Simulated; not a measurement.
# Zn3MoAs3: what a guessed cell relaxes into, part 2 of 3

Where does this trial cell of Zn3MoAs3 go when cell and atoms are let free?

DFT PBE, scalar-relativistic, plane waves, PAW. The steps go on from the part before.

## 5. Final relaxation

The end of the coarse run is made exact in the group found at a tolerance of 0.06 Å and reduced to its primitive cell.

File input.yaml:

```yaml
crystal:
  lattice:
    - [5.19831257, 0.0, 0.0]
    - [0.0, 5.19831257, 0.0]
    - [0.0, 0.0, 5.19831257]
  atoms:
    - { symbol: Zn, position: [0.0, 0.5, 0.5] }
    - { symbol: Zn, position: [0.5, 0.0, 0.5] }
    - { symbol: Zn, position: [0.5, 0.5, 0.0] }
    - { symbol: Mo, position: [0.5, 0.5, 0.5], spin: 1.52 }
    - { symbol: As, position: [0.5, 0.0, 0.0] }
    - { symbol: As, position: [0.0, 0.5, 0.0] }
    - { symbol: As, position: [0.0, 0.0, 0.5] }
basis:
  ecutwfc: 420
kpoints:
  mp_grid: { grid: [8, 8, 8] }
hamiltonian:
  xc: pbe
scf:
  occupations: { method: gaussian, width: 0.1 }
output:
  forces: true
  stress: true
  eigenvalues: true
  populations: true
  write_density: true
  write_potential: true
  elf: true
  volumetric_format: npy
magnetization:
  spin_polarized: true
relax:
  adjacent_minimum: "off"
  f_tol: 0.01
  max_steps: 80
  cell: { stress_tol: 0.05 }
```

The run is started by

```bash
$ dft run input.yaml --threads 1 --pin off --max-ram 2048MiB --backend cpu --events-out ev --progress --plain --runs-dir out
```

The program printed:

```text
Warning: RAYON_NUM_THREADS=1 ignored (pool sized by the plan → 1); use --threads N
Engine: dft, aarch64-unknown-linux-gnu
Pseudopotentials: kind: paw
Pseudopotential: Zn, paw, valence charge 12, recommended cutoff 420 eV (normal), Zn.paw
Pseudopotential: Mo, paw, valence charge 14, recommended cutoff 420 eV (normal), Mo.paw
Pseudopotential: As, paw, valence charge 15, recommended cutoff 420 eV (normal), As.paw
Functional definition: PBE
  parameter kappa = 0.804
  parameter beta = 0.06672455060314922
  exchange = pbe_x(kappa = kappa, mu = beta*pi^2/3)
  correlation = pbe_c(beta = beta)
Crystal: 7 atoms, lattice volume = 140.471 Å³
Basis set: ecut = 420 eV, 2777 PW (Γ), exchange–correlation on 72×72×72 points (8 copies of the dense FFT grid, shifted against one another)
Bands: 58, of which v1, the nominal top of the filled ones, is band 48 counted from 1 (47 counted from 0)
Symmetry: 48 space group operations
Space group: Pm-3m (ITA 221), of the structure as read, at distance tolerance 5.2e-5 Å
Magnetic group: BNS 221.92 (UNI 1594), of the structure as read, at distance tolerance 5.2e-5 Å
k-points: 35 of 512
Non-local potential: Zn, projectors of the file, l = 0: 2, l = 1: 2, l = 2: 3, l = 3: 1
Non-local potential: Mo, projectors of the file, l = 0: 3, l = 1: 2, l = 2: 2, l = 3: 1
Non-local potential: As, projectors of the file, l = 0: 2, l = 1: 2, l = 2: 3, l = 3: 1
PAW form: soft (Blöchl's): semilocal exchange-correlation on the pseudo side does not see the compensation charge
PAW one-centre angular grid: Zn, 590 points (default); XC on 64 Gauss nodes
PAW one-centre angular grid: Mo, 590 points (default); XC on 64 Gauss nodes
PAW one-centre angular grid: As, 590 points (default); XC on 64 Gauss nodes
Initial density: superposition of atomic densities (chi_scale 0.1, normalization cell)
Starting moments: Σ|m| = 1.52 μB on 1 of 7 sites
Initial wavefunctions: pseudopotential atomic-orbital guess
Functional: x = pbe(κ = 0.804, μ = 0.2195149727645171), c = pbe(β = 0.06672455060314922)
iter 1 solved again at ethr=2.56e-3 eV; its pass at ethr=3.10e-3 eV (dr2=2.44e0 eV) is discarded
SCF iter   1: F=—  HF=-29476.556836 eV  |F-HF|=—  |Δ(HF+E_count)|=         —  Δρ=2.40e-2 (↑2.08e-2 ↓2.40e-2)  dr2=2.45e0  dr2_m=3.21e-2  M=1.515 μB ∫|m|=1.658 μB  β_m=0.30  ethr=2.56e-3  ⟨swp⟩=1.0  Hψ=18900  notcnv=0
Mixer restart at iter 1: flushing history
preconditioner: auto → Kerker (q_TF=auto, 2.556 Å⁻¹)  [metal: Δε(μ)=0.016 eV  Ē_g=8.024 eV  σ=0.100 eV  W_gap=0.09  n_scr=32 (ndim 8)  ℏωp=23.7 eV  f_vac=0.014  D(μ)=7.14/eV (n_scr^D=80)]
spin=Collinear: Kerker preconditioning applied to the charge; magnetization (m = ρ↑ − ρ↓) channel mixes plain (no charge-response kernel on spin).
SCF iter   2: F=—  HF=-29476.076718 eV  |F-HF|=—  |Δ(HF+E_count)|=   4.80e-1  Δρ=1.28e-2 (↑1.02e-2 ↓1.28e-2)  dr2=6.88e-1  dr2_m=1.95e-2  M=1.533 μB ∫|m|=1.689 μB  β_m=0.40  ethr=2.56e-3  ⟨swp⟩=2.1  Hψ=6517  notcnv=0
SCF iter   3: F=—  HF=-29475.899310 eV  |F-HF|=—  |Δ(HF+E_count)|=   1.77e-1  Δρ=7.50e-3 (↑5.50e-3 ↓7.50e-3)  dr2=2.02e-1  dr2_m=8.75e-3  M=1.575 μB ∫|m|=1.752 μB  β_m=0.49  ethr=7.24e-4  ⟨swp⟩=2.0  Hψ=5314  notcnv=0  defer=113
SCF iter   4: F=—  HF=-29475.884424 eV  |F-HF|=—  |Δ(HF+E_count)|=         —  Δρ=6.15e-3 (↑6.15e-3 ↓4.75e-3)  dr2=4.02e-2  dr2_m=3.17e-2  M=1.910 μB ∫|m|=2.118 μB  β_m=0.49  ethr=2.13e-4  ⟨swp⟩=2.1  Hψ=6193  notcnv=0  defer=219
Mixer restart at iter 4: flushing history
SCF iter   5: F=—  HF=-29475.892633 eV  |F-HF|=—  |Δ(HF+E_count)|=   8.21e-3  Δρ=4.27e-3 (↑4.27e-3 ↓3.55e-3)  dr2=1.47e-2  dr2_m=1.70e-2  M=1.999 μB ∫|m|=2.217 μB  β_m=0.70  ethr=4.24e-5  ⟨swp⟩=1.5  Hψ=4779  notcnv=0  defer=216
SCF iter   6: F=—  HF=-29475.897370 eV  |F-HF|=—  |Δ(HF+E_count)|=   4.74e-3  Δρ=7.98e-4 (↑6.65e-4 ↓7.98e-4)  dr2=1.61e-3  dr2_m=1.53e-4  M=2.157 μB ∫|m|=2.396 μB  β_m=0.76  ethr=1.54e-5  ⟨swp⟩=2.0  Hψ=7641  notcnv=0  defer=218
SCF iter   7: F=—  HF=-29475.898126 eV  |F-HF|=—  |Δ(HF+E_count)|=   7.56e-4  Δρ=5.25e-4 (↑4.78e-4 ↓5.25e-4)  dr2=8.93e-4  dr2_m=6.02e-5  M=2.177 μB ∫|m|=2.417 μB  β_m=0.62  ethr=1.70e-6  ⟨swp⟩=2.0  Hψ=6201  notcnv=0  defer=216
SCF iter   8: F=—  HF=-29475.897746 eV  |F-HF|=—  |Δ(HF+E_count)|=   3.80e-4  Δρ=2.53e-4 (↑2.04e-4 ↓2.53e-4)  dr2=1.12e-4  dr2_m=5.73e-5  M=2.184 μB ∫|m|=2.422 μB  β_m=0.81  ethr=9.40e-7  ⟨swp⟩=2.0  Hψ=5824  notcnv=0  defer=216
SCF iter   9: F=—  HF=-29475.897799 eV  |F-HF|=—  |Δ(HF+E_count)|=   5.31e-5  Δρ=1.91e-4 (↑8.55e-5 ↓1.91e-4)  dr2=1.23e-4  dr2_m=1.20e-5  M=2.225 μB ∫|m|=2.457 μB  β_m=0.81  ethr=1.18e-7  ⟨swp⟩=2.0  Hψ=7490  notcnv=0  defer=216
SCF iter  10: F=—  HF=-29475.897846 eV  |F-HF|=—  |Δ(HF+E_count)|=   4.71e-5  Δρ=9.08e-5 (↑5.95e-5 ↓9.08e-5)  dr2=1.35e-5  dr2_m=5.81e-6  M=2.223 μB ∫|m|=2.454 μB  β_m=0.90  ethr=1.18e-7  ⟨swp⟩=2.0  Hψ=5427  notcnv=0  defer=213
SCF iter  11: F=—  HF=-29475.897903 eV  |F-HF|=—  |Δ(HF+E_count)|=   5.69e-5  Δρ=4.53e-5 (↑4.53e-5 ↓3.96e-5)  dr2=8.01e-7  dr2_m=2.22e-6  M=2.232 μB ∫|m|=2.460 μB  β_m=0.95  ethr=1.42e-8  ⟨swp⟩=2.0  Hψ=6860  notcnv=0  defer=213
SCF iter  12: F=—  HF=-29475.897916 eV  |F-HF|=—  |Δ(HF+E_count)|=   1.33e-5  Δρ=2.29e-5 (↑2.29e-5 ↓2.27e-5)  dr2=4.67e-7  dr2_m=5.86e-7  M=2.245 μB ∫|m|=2.468 μB  β_m=0.92  ethr=8.43e-10  ⟨swp⟩=3.1  Hψ=8519  notcnv=0  defer=213
SCF iter  13: F=—  HF=-29475.897920 eV  |F-HF|=—  |Δ(HF+E_count)|=   3.82e-6  Δρ=9.70e-6 (↑9.52e-6 ↓9.70e-6)  dr2=1.46e-7  dr2_m=8.30e-8  M=2.253 μB ∫|m|=2.473 μB  β_m=0.96  ethr=4.91e-10  ⟨swp⟩=2.9  Hψ=7610  notcnv=0  defer=213
SCF iter  14: F=—  HF=-29475.897920 eV  |F-HF|=—  |Δ(HF+E_count)|=   5.35e-7  Δρ=3.09e-6 (↑2.82e-6 ↓3.09e-6)  dr2=6.42e-8  dr2_m=3.98e-9  M=2.256 μB ∫|m|=2.475 μB  β_m=0.98  ethr=1.53e-10  ⟨swp⟩=2.5  Hψ=7103  notcnv=0  defer=213
SCF iter  15: F=—  HF=-29475.897920 eV  |F-HF|=—  |Δ(HF+E_count)|=   4.23e-8  Δρ=1.08e-6 (↑9.91e-7 ↓1.08e-6)  dr2=8.63e-9  dr2_m=2.19e-10  M=2.257 μB ∫|m|=2.476 μB  β_m=0.99  ethr=6.76e-11  ⟨swp⟩=2.0  Hψ=6082  notcnv=0  defer=213
SCF iter  16: F=-29475.897920 eV  HF=-29475.897920 eV  |F-HF|=1.74e-9  |Δ(HF+E_count)|=   4.03e-9  Δρ=8.02e-7 (↑7.54e-7 ↓8.02e-7)  dr2=2.84e-9  dr2_m=5.63e-11  M=2.257 μB ∫|m|=2.476 μB  ethr=9.08e-12  ⟨swp⟩=9.9  Hψ=23272  notcnv=0
SCF 1 converged in 16 iterations: F = -29475.897920 eV  dr2 = 2.84e-9
relax step   1: F+E_penalty+E_count = -29475.89792041 eV  Δ(F+E_penalty+E_count) = +0.000e0 eV  max|allowed force component| = 1.711e-28 eV/Å  Δτ_max = 0.0000 Å  P = +1.185 GPa  Ω = 140.471 Å³  (16 SCF iters, dr2 threshold 1.00e-7 eV, accepted)
[... 21 lines left out ...]
relax step   2: F+E_penalty+E_count = -29475.90582301 eV  Δ(F+E_penalty+E_count) = -7.903e-3 eV  max|allowed force component| = 1.065e-28 eV/Å  Δτ_max = 0.0000 Å  P = -0.045 GPa  Ω = 142.975 Å³  energy of the carried Pulay correction = -8.471e-4 eV  (11 SCF iters, dr2 threshold 7.00e-7 eV, accepted)
[... 18 lines left out ...]
relax step   3: F+E_penalty+E_count = -29475.90664266 eV  Δ(F+E_penalty+E_count) = -8.197e-4 eV  max|allowed force component| = 5.349e-29 eV/Å  Δτ_max = 0.0000 Å  P = -0.045 GPa  Ω = 142.975 Å³  stress off target by 4.52e-2 GPa  SCF on the basis re-selected at this cell (its energy is not comparable with the rows above)  (13 SCF iters)
basis re-selected at this cell: Δ(F+E_penalty+E_count) = -8.197e-4 eV, ΔP = -0.000 GPa vs the last step (what re-selecting the basis moved, of the pressure what is left beyond the Pulay correction that the steps carried, after the strain that the cell walked since its last selection, with what the two solves' SCF thresholds leave and, on support functions, any second-order correction that the steps lacked; it is no measure of the basis error at this ecutwfc). This SCF's stress stands 4.52e-2 GPa from its target on what of the cell is left free (relax.cell.stress_tol is 5.00e-2 GPa) and its largest allowed force component is 5.35e-29 eV/Å (relax.f_tol is 1.00e-2 eV/Å): within both
SCF converged after 13 iterations
Magnetization: 2.3413 μB (48.6706 up, 46.3294 down)
Absolute magnetization: 2.5669 μB (∫|ρ↑−ρ↓|, with the PAW one-centre terms)
Spin contamination: 0.1930 ħ² per cell (⟨S²⟩ above its minimum at these occupations)
Per-site moments (μB) at R_I (Å): [(0.01143433324466138, 1.0784834536223293), (0.011434333244661555, 1.0784834536223293), (0.011434333244661997, 1.0784834536223293), (1.5222708140286159, 1.0784834536223293), (0.02151593419985704, 1.0784834536223293), (0.021515934199857693, 1.0784834536223293), (0.021515934199856864, 1.0784834536223293)]
Free energy (F): -29475.906643 eV
Harris-Foulkes:  -29475.906643 eV  (|F-HF|=6.55e-11)
Internal energy: -29475.867191 eV  (E = F + TS)
E sigma→0 (E₀):  -29475.886917 eV
Entropy (-TS):   -0.039452 eV (-5.636 meV/atom)
Fermi energy:    9.817406 eV
--- Per-component energies (eV) ---
  E_band       = -811.152188
  E_kinetic    = 1136.532665
  E_local      = -11484.508999  (includes V_loc(G=0)·N_el)
  E_nonlocal   = -37.218538
  E_hartree    = 5403.077003
  E_xc         = -830.182839
  E_vxc        = -618.652720  (∫ρ·V_xc dr)
  E_paw        = -14175.787070  (= ΣΔE_a)
  E_vpaw       = -613.457759  (= ΣTr[D̂ρ^β])
  E_aug_tail   = -0.000987  (compensation charges beyond the density's cutoff)
  E_ewald      = -9487.778425
  E_smearing   = -0.039452  (= −TS)
  E_closure    = 0.000000  (closes the sum)
  Σ components = -29475.906643   (vs F -29475.906643, Δ=0.00e0)
--- Forces (eV/Å), atoms counted from 1 ---
  atom   1  Zn     0.00000000     0.00000000     0.00000000
  atom   2  Zn     0.00000000     0.00000000     0.00000000
  atom   3  Zn     0.00000000     0.00000000     0.00000000
  atom   4  Mo     0.00000000     0.00000000     0.00000000
  atom   5  As     0.00000000     0.00000000     0.00000000
  atom   6  As    -0.00000000     0.00000000     0.00000000
  atom   7  As     0.00000000    -0.00000000     0.00000000
  max |Σ_I F_I| component: 1.56e-28 eV/Å
--- Stress (GPa, compression-positive) ---
       -0.045172      -0.000000       0.000000
       -0.000000      -0.045172       0.000000
        0.000000       0.000000      -0.045172
  P = ⅓ Tr σ = -0.0452 GPa (-0.452 kbar)
--- Band table (eV; the first three rows and the last of 70) ---
  k-point 0 ↑: bands = ["-51.2911", "-26.1756", "-26.1756", "-26.1728", "-26.1695", "-26.1674", "-26.1674", "-26.1672", "-26.1672", "-26.1672", "-26.1627", "-26.1627", "-26.1627", "-26.1625", "-26.1625", "-26.1625", "-25.4816", "-25.4816", "-25.4816", "-2.5140", "-0.7588", "-0.7588", "2.3301", "2.4012", "2.4012", "2.4236", "2.4236", "2.4236", "2.6829", "2.7105", "2.7105", "2.7105", "2.7788", "2.7788", "2.7788", "3.1524", "3.1524", "5.5227", "5.5227", "5.5227", "7.0357", "7.0357", "7.0773", "7.7213", "7.7213", "7.7213", "8.9895", "8.9895", "8.9895", "10.1632", "10.1632", "10.1632", "12.8731", "12.8731", "13.8845", "13.8845", "13.8845", "14.9583"]
[... 3 lines left out ...]
--- Relaxed structure (2 steps of the walk, 2 accepted, 1 SCFs on fresh bases) ---
  F+E_penalty+E_count = -29475.90664266 eV   max|allowed force component| = 5.349e-29 eV/Å   (the final SCF, on the basis selected at the relaxed cell)
  cell:  # Å, volume = 142.9745 Å³
    - [5.229010684229476, -1.9259299443872356e-34, -6.419766481290785e-35]
    - [-1.9259299443872356e-34, 5.229010684229476, 0.0]
    - [-6.419766481290785e-35, 0.0, 5.229010684229476]
  atoms:
    - { symbol: Zn, position: [-8.133167688065064e-34, 0.49999999999999994, 0.49999999999999994] }
    - { symbol: Zn, position: [0.49999999999999994, -4.7634604680641377e-35, 0.49999999999999994] }
    - { symbol: Zn, position: [0.49999999999999994, 0.49999999999999994, -7.409827394766436e-35] }
    - { symbol: Mo, position: [0.49999999999999994, 0.49999999999999994, 0.49999999999999994] }
    - { symbol: As, position: [0.49999999999999994, -1.711317279267486e-34, -4.939884929844291e-35] }
    - { symbol: As, position: [1.7642446178015586e-36, 0.49999999999999994, 4.93988492984429e-35] }
    - { symbol: As, position: [1.0056194321468735e-34, 1.764244617801526e-36, 0.49999999999999994] }
--- Löwdin populations: 7 sites ---
  site symbol       q [e]    m [muB]
     0     Zn     10.8936     0.0007
     1     Zn     10.8936     0.0007
     2     Zn     10.8936     0.0007
     3     Mo     14.7330     2.1710
     4     As     15.6122     0.0365
     5     As     15.6122     0.0365
     6     As     15.6122     0.0365
  spilling = 0.007891 (of n_electrons = 95.000000)
```

Run time: 2.8 min. Hardware: 1 thread of Arm Neoverse V2, shared host; peak memory 0.71 GiB.

The steps of the relaxation:

```csv
step,E - E(step 1) (eV/cell),largest force component (eV/Å),pressure (GPa),volume (Å³)
1,0.0000,0.0000,1.19,140.47
2,-0.0079,0.0000,-0.05,142.97
3,-0.0087,0.0000,-0.05,142.97
```

Step 1 is the start. Step 3 repeats the geometry before it on a plane-wave basis chosen anew for that cell, so its energy need not be comparable with the rows above.

|  | before | after | change |
| --- | --- | --- | --- |
| a (Å) | 5.198 | 5.229 | +0.6 % |
| b (Å) | 5.198 | 5.229 | +0.6 % |
| c (Å) | 5.198 | 5.229 | +0.6 % |
| volume (Å³/atom) | 20.07 | 20.42 | +1.8 % |
| shortest distance (Å) | 2.599 | 2.615 | +0.6 % |
| space group (0.01 Å) | Pm-3m | Pm-3m | same |

The run keeps the 48 symmetry operations of the start, so it could not have lowered the symmetry.

Per atom:

```csv
atom,moment in the atom's sphere (μB),Löwdin electrons
Zn1,0.01,10.89
Zn2,0.01,10.89
Zn3,0.01,10.89
Mo4,1.52,14.73
As5,0.02,15.61
As6,0.02,15.61
As7,0.02,15.61
```

The Löwdin counts miss 0.75 of the 95 electrons, which the atomic orbitals do not span, so they are no charges.

Density in a lattice plane of the grid's cell (edges 5.23 and 5.23 Å, at 0.500 of the third edge), which holds Zn and Mo and As.

Values in e/Å³, 12 rows by 12 columns:
```
 9.12  3.02  0.52  0.25  0.37  2.01  6.57  2.01  0.37  0.25  0.52  3.02
 0.79  0.52  0.26  0.16  0.20  0.42  0.61  0.42  0.20  0.16  0.26  0.52
 0.32  0.25  0.16  0.13  0.16  0.28  0.36  0.28  0.16  0.13  0.16  0.25
 0.57  0.37  0.20  0.16  0.25  0.71  1.22  0.71  0.25  0.16  0.20  0.37
 7.43  2.01  0.42  0.28  0.71  3.48  5.42  3.48  0.71  0.28  0.42  2.01
37.12  6.57  0.61  0.36  1.22  5.42  6.53  5.42  1.22  0.36  0.61  6.57
 7.43  2.01  0.42  0.28  0.71  3.48  5.42  3.48  0.71  0.28  0.42  2.01
 0.57  0.37  0.20  0.16  0.25  0.71  1.22  0.71  0.25  0.16  0.20  0.37
 0.32  0.25  0.16  0.13  0.16  0.28  0.36  0.28  0.16  0.13  0.16  0.25
 0.79  0.52  0.26  0.16  0.20  0.42  0.61  0.42  0.20  0.16  0.26  0.52
 9.12  3.02  0.52  0.25  0.37  2.01  6.57  2.01  0.37  0.25  0.52  3.02
31.56  9.12  0.79  0.32  0.57  7.43 37.12  7.43  0.57  0.32  0.79  9.12
```
Columns run along the first of these edges and rows up along the second, over one cell in 12 and 12 even steps from the bottom left corner. Atoms in the plane (fractional): Zn at (1.00, 0.50), Zn at (0.50, 1.00), Mo at (0.50, 0.50), As at (0.00, 0.00).

ELF in the same plane.

Ten even steps from '0' (0.00) to '9' (0.74):
```
335887532200000223578853
667887532211011223578876
888876433332223333467888
887754334434443443345778
555543333344444333334555
333333322234443222333333
222234322367876322343222
001234434699999643443210
000234446998789964443200
000134447997579974443100
000234446998789964443200
001234434699999643443210
222234322367876322343222
333333322234443222333333
555543333344444333334555
887754334434443443345778
888876433332223333467888
667887532211011223578876
335887532200000223578853
534787532100000123578743
```
Columns run along the first of these edges and rows up along the second, over one cell in 24 and 20 even steps from the bottom left corner. Atoms in the plane (fractional): Zn at (1.00, 0.50), Zn at (0.50, 1.00), Mo at (0.50, 0.50), As at (0.00, 0.00).

Both are smooth fields of the valence electrons: close to the nuclei they are not physical.

Spin density (up less down) in a lattice plane of the grid's cell (edges 5.23 and 5.23 Å, at 0.500 of the third edge), which holds Zn and Mo and As.

Ten even steps from ' ' (-0.01 e/Å³) to '@' (0.43 e/Å³):
```
                                                
                                                
                                                
                                                
                                                
              ......................            
              ..::--==--::--==--::..            
              ..--**@@##++##@@**--..            
              ..::**@@@@@@@@@@**::..            
....            ..--##@@@@@@##--..            ..
              ..::**@@@@@@@@@@**::..            
              ..--**@@##++##@@**--..            
              ..::--==--::--==--::..            
              ......................            
                                                
                                                
                                                
                                                
                                                
                      ......                    
```
Columns run along the first of these edges and rows up along the second, over one cell in 24 and 20 even steps from the bottom left corner. Atoms in the plane (fractional): Zn at (1.00, 0.50), Zn at (0.50, 1.00), Mo at (0.50, 0.50), As at (0.00, 0.00).

Outside the cores ELF peaks at 0.70 in the shell around As, 0.9 Å from As.

(Part 2 of 3 ends here.)
